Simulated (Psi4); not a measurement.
# ClH4SSi2 (SMILES [SiH2]S[SiH2]Cl) at UB3LYP/def2-SVP (density fitting, sweep point 6)

Aim: energy and gradient of ClH4SSi2. 

The results are computed with Psi4 1.11.

### Step 1. The system as given

The species is ClH4SSi2 (8 atoms), typed as a doublet with charge 0. As SMILES, `[SiH2]S[SiH2]Cl`. The shape is that of a PBE0-D4/def2-TZVP optimisation.

Bond lengths: Si1–S2 2.139 Å, S2–Si3 2.122 Å, Si3–Cl4 2.053 Å, Si1–H5 1.491 Å, Si1–H6 1.489 Å, Si3–H7 1.479 Å, Si3–H8 1.478 Å. Angles: Si1–S2–Si3 98.4°, S2–Si3–Cl4 111.9°, S2–Si1–H5 109.8°, S2–Si1–H6 106.4°, S2–Si3–H7 111.0°, S2–Si3–H8 106.5°, Cl4–Si3–H7 106.7°, Cl4–Si3–H8 108.7°, H5–Si1–H6 111.1°, H7–Si3–H8 112.1°.

### Step 2. Energy and forces at UB3LYP/def2-SVP (density fitting, sweep point 6)

calc.inp reads:

```
memory 1.6 GB

molecule m {
  0 2
  Si    -0.830000     1.647200     0.145600
  S      0.976900     0.723000     0.822600
  Si     0.614000    -1.237900     0.096600
  Cl    -1.107300    -2.038700     0.879200
  H     -1.242500     1.052400    -1.158400
  H     -0.531700     3.098400     0.001500
  H      0.452700    -1.236900    -1.373300
  H      1.760100    -2.064600     0.530300
  symmetry c1
}

set basis def2-SVP
set reference uks
set scf_type df
set diis_max_vecs 4

gradient('b3lyp')
print_variables()
```

On the command line:

```
$ psi4 calc.inp calc.out -n 1
```

calc.out:

```text
Psi4 1.11 release

gradient() will perform analytic gradient computation.

   => Loading Basis Set <=

    Name: DEF2-SVP
    Role: ORBITAL
    Keyword: BASIS

         ---------------------------------------------------------
                                   SCF
                              UKS Reference
                        1 Threads,   1525 MiB Core
         ---------------------------------------------------------

  ==> Geometry <==

    Molecular point group: c1
    Full point group: C1

    Geometry (in Angstrom), charge = 0, multiplicity = 2:

       Center              X                  Y                   Z               Mass
    ------------   -----------------  -----------------  -----------------  -----------------
         SI          -0.726881093148     1.929791974049    -0.341339364905    27.976926534650
         S            1.080018906852     1.005591974049     0.335660635095    31.972071174400
         SI           0.717118906852    -0.955308025951    -0.390339364905    27.976926534650
[... 4 lines of this table left out ...]
         H            1.863218906852    -1.782008025951     0.043360635095     1.007825032230

  Running in c1 symmetry.

  Rotational constants: A =      0.13733  B =      0.05344  C =      0.04252 [cm^-1]
  Rotational constants: A =   4117.17105  B =   1602.05921  C =   1274.83419 [MHz]
  Nuclear repulsion =  330.233277167584390

  Charge       = 0
  Multiplicity = 2
  Electrons    = 65
  Nalpha       = 33
  Nbeta        = 32

  ==> Algorithm <==

  SCF Algorithm Type is DF.
  DIIS enabled.
  MOM disabled.
  Fractional occupation disabled.
  Guess Type is SAD.
  Energy threshold   = 1.00e-08
  Density threshold  = 1.00e-08
  Integral threshold = 1.00e-12

  ==> Primary Basis <==

[... 58 lines left out ...]
    Weights Tolerance      =       1.00E-15
[... 57 lines left out ...]
   @DF-UKS iter   1: -1439.38895314042725   -2.06384e-01   3.18955e-03 ADIIS/DIIS
[... 2 lines left out ...]
   @DF-UKS iter   4: -1439.44146174240177   -1.69451e-03   1.25245e-04 ADIIS/DIIS
[... 2 lines left out ...]
   @DF-UKS iter   7: -1439.44156255265716   -5.18994e-07   4.32752e-06 DIIS
[... 2 lines left out ...]
   @DF-UKS iter  10: -1439.44156271272323   -5.84373e-09   4.86451e-07 DIIS
[... 2 lines left out ...]
   @DF-UKS iter  13: -1439.44156271412385   -2.72848e-11   2.61227e-08 DIIS
[... 2 lines left out ...]
  Energy and wave function converged.
[... 10 lines left out ...]
   @S^2 Observed:                7.515137554E-01
[... 38 lines left out ...]
    Final Occupation by Irrep:
[... 11 lines left out ...]
    One-Electron Energy =               -2647.8836729012755313
[... 2 lines left out ...]
    Empirical Dispersion Energy =           0.0000000000000000
[... 25 lines left out ...]
 Dipole X            :         -1.6561259            1.7454057            0.0892799
[... 110 lines left out ...]
    Weights Tolerance      =       1.00E-15
[... 1 line left out ...]
  -Total Gradient:
     Atom            X                  Y                   Z
    ------   -----------------  -----------------  -----------------
       1        0.007745371363    -0.005011685929    -0.000358574388
       2       -0.008271043648    -0.004092998306    -0.004776271770
       3       -0.006279817442     0.005538268387     0.004407419021
[... 4 lines of this table left out ...]
       8       -0.001968681617     0.000845466592    -0.000086539403

	total time  =          2 seconds =       0.03 minutes

  Variable Map:
  ----------------------------------------------------------------------------
  "CURRENT ENERGY"              =>   -1439.441562714130
  "CURRENT REFERENCE ENERGY"    =>   -1439.441562714130
  "DD SOLVATION ENERGY"         =>       0.000000000000
  "DFT FUNCTIONAL TOTAL ENERGY" =>   -1439.441562714130
  "DFT TOTAL ENERGY"            =>   -1439.441562714130
  "DFT VV10 ENERGY"             =>       0.000000000000
  "DFT XC ENERGY"               =>     -78.428075818321
  "GRID ELECTRONS ALPHA"        =>      33.000010178282
  "GRID ELECTRONS BETA"         =>      32.000005280566
  "GRID ELECTRONS TOTAL"        =>      65.000015458848
  "NUCLEAR REPULSION ENERGY"    =>     330.233277167584
  "ONE-ELECTRON ENERGY"         =>   -2647.883672901276
  "PCM POLARIZATION ENERGY"     =>       0.000000000000
  "PE ENERGY"                   =>       0.000000000000
  "SCF ITERATION ENERGY"        =>   -1439.441562714130
  "SCF ITERATIONS"              =>      15.000000000000
  "SCF TOTAL ENERGY"            =>   -1439.441562714130
  "TWO-ELECTRON ENERGY"         =>     956.636908837883
  "XC GRID RADIAL POINTS"       =>      75.000000000000
  "XC GRID SPHERICAL POINTS"    =>     302.000000000000
  "XC GRID TOTAL POINTS"        =>  170576.000000000000

  Array Variable Map:
  ----------------------------------------------------------------------------
  "CURRENT DIPOLE"              =>       0.089279874873 ... -0.341847724780 1 by 3
  "CURRENT GRADIENT"            =>       0.007745371363 ... -0.000086539403 8 by 3
  "DFT TOTAL GRADIENT"          =>       0.007745371363 ... -0.000086539403 8 by 3
  "SCF DIPOLE"                  =>       0.089279874873 ... -0.341847724780 1 by 3
  "SCF TOTAL ENERGIES"          =>   -1439.182568935082 ... -1439.441562714130 1 by 16
  "SCF TOTAL GRADIENT"          =>       0.007745371363 ... -0.000086539403 8 by 3

    Psi4 run time: 0:00:08.99
```

It took 9.9 s on 1 thread of Intel Xeon 6975P-C (Granite Rapids), shared host; peak memory 0.58 GiB.

### Step 3. Outcome

At UB3LYP/def2-SVP (density fitting, sweep point 6):

```
                          quantity           value
                      total energy  -1439.44156 Eh
                     dipole moment          0.91 D
HOMO energy (highest over α and β)        -5.87 eV
 LUMO energy (lowest over α and β)        -3.03 eV
                              ⟨S²⟩           0.752
          largest force on an atom      0.566 eV/Å
```

**Reading.** The largest force is 0.57 eV/Å: the shape isn't a stationary point for this species at this level.
